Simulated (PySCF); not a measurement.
**RbCl (SMILES [Cl][Rb]) at B2PLYP/def2-TZVPP (core potential)**

Aim: the energy change on altering one bond length of RbCl at B2PLYP/def2-TZVPP (core potential), from 2 runs. 

The results are computed with PySCF 2.14.0.

7 further runs of the same task are left out: 2 that didn't finish, 5 set aside as unsound or not needed. Runs told in other sessions of the task aren't counted.

## 1. The structure to begin with

The species is RbCl (2 atoms), meant as a singlet with charge 0. As SMILES, `[Cl][Rb]`. The shape comes from GFN2-xTB, which is rough for such elements, and wasn't checked as a minimum.

Bond lengths: Cl1–Rb2 2.715 Å.

## 2. The energy at B2PLYP/def2-TZVPP (core potential)

File calc.py:

```python
from pyscf import gto, dft, mp

mol = gto.Mole()
mol.atom = [
    ('Cl', (0.000000, 0.000000, 0.000000)),
    ('Rb', (0.000000, 0.000000, 2.714820)),
]
mol.verbose = 3
mol.basis = 'def2-tzvpp'
mol.max_memory = 1860
mol.ecp = {'Rb': 'def2-svp'}
mol.spin = 0
mol.build()

ks = dft.RKS(mol)
ks.xc = '0.53*HF + 0.47*B88, 0.73*LYP'
ks.grids.level = 5
ks.conv_tol = 1e-10
ks.kernel()
if not ks.converged:
    ks = ks.newton().run(ks.mo_coeff, ks.mo_occ)

pt = mp.MP2(ks, frozen=5).run()
e_final = ks.e_tot + 0.27 * pt.e_corr
print('PT2 part  %.8f' % (0.27 * pt.e_corr))
print('Final energy', e_final)
```

The run is started by

```bash
$ OMP_NUM_THREADS=1 python calc.py
```

The program printed:

```text
converged SCF energy = -484.084006491164
E(RMP2) = -484.434900469899  E_corr = -0.350893978735004
E(SCS-RMP2) = -484.426873153803  E_corr = -0.342866662639313
PT2 part  -0.09474137
Final energy -484.17874786542257
```

Run time: 5.4 s. Hardware: 1 thread of Arm Neoverse V1, shared host; peak memory 0.38 GiB.

## 3. The distorted shape

File input.py:

```python
from pyscf import gto, dft, mp

mol = gto.M(
    atom='''
Cl     0.000000     0.000000    -6.156312
Rb     0.000000     0.000000     5.130266
''',
    ecp={'Rb': 'def2-svp'},
    unit='bohr',
    verbose=3,
    max_memory=1860,
    basis='def2-tzvpp',
)

mf = dft.RKS(mol, xc='0.53*HF + 0.47*B88, 0.73*LYP')
mf.conv_tol = 1e-10
mf.grids.level = 5
mf.kernel()
if not mf.converged:
    mf = mf.newton().run(mf.mo_coeff, mf.mo_occ)

pt = mp.MP2(mf, frozen=5).run()
etot = mf.e_tot + 0.27 * pt.e_corr
print('PT2 part  %.8f' % (0.27 * pt.e_corr))
print(f'total energy: {etot:.8f} hartree')
```

The run is started by

```bash
$ OMP_NUM_THREADS=1 python input.py
```

The program printed:

```text
converged SCF energy = -483.998373376185
E(RMP2) = -484.340160774047  E_corr = -0.341787397861546
E(SCS-RMP2) = -484.334015659837  E_corr = -0.335642283651625
PT2 part  -0.09228260
total energy: -484.09065597 hartree
```

It took 7.2 s on 1 thread of Arm Neoverse V1, shared host; peak memory 0.37 GiB.

## 4. Summary of results

At B2PLYP/def2-TZVPP (core potential), 5 core orbitals frozen:

| quantity | value |
| --- | --- |
| first shape: total energy | -484.17875 Eh |
| first shape: dipole moment (SCF part) | 10.38 D |
| first shape: HOMO energy (SCF part's orbitals) | -7.12 eV |
| first shape: LUMO energy (SCF part's orbitals) | -0.91 eV |
| first shape: HOMO–LUMO gap (SCF part's orbitals) | 6.21 eV |
| distorted shape: total energy | -484.09066 Eh |
| distorted shape: dipole moment (SCF part) | 26.73 D |
| distorted shape: HOMO energy (SCF part's orbitals) | -4.39 eV |
| distorted shape: LUMO energy (SCF part's orbitals) | -2.55 eV |
| distorted shape: HOMO–LUMO gap (SCF part's orbitals) | 1.83 eV |
| energy change with the Cl1–Rb2 bond stretched from 2.715 to 5.973 Å | 2.397 eV |

In words: With the Cl1–Rb2 bond stretched from 2.715 to 5.973 Å the energy rises by 2.40 eV (231 kJ/mol). The first shape isn't relaxed at this level, so the change isn't measured from a minimum.
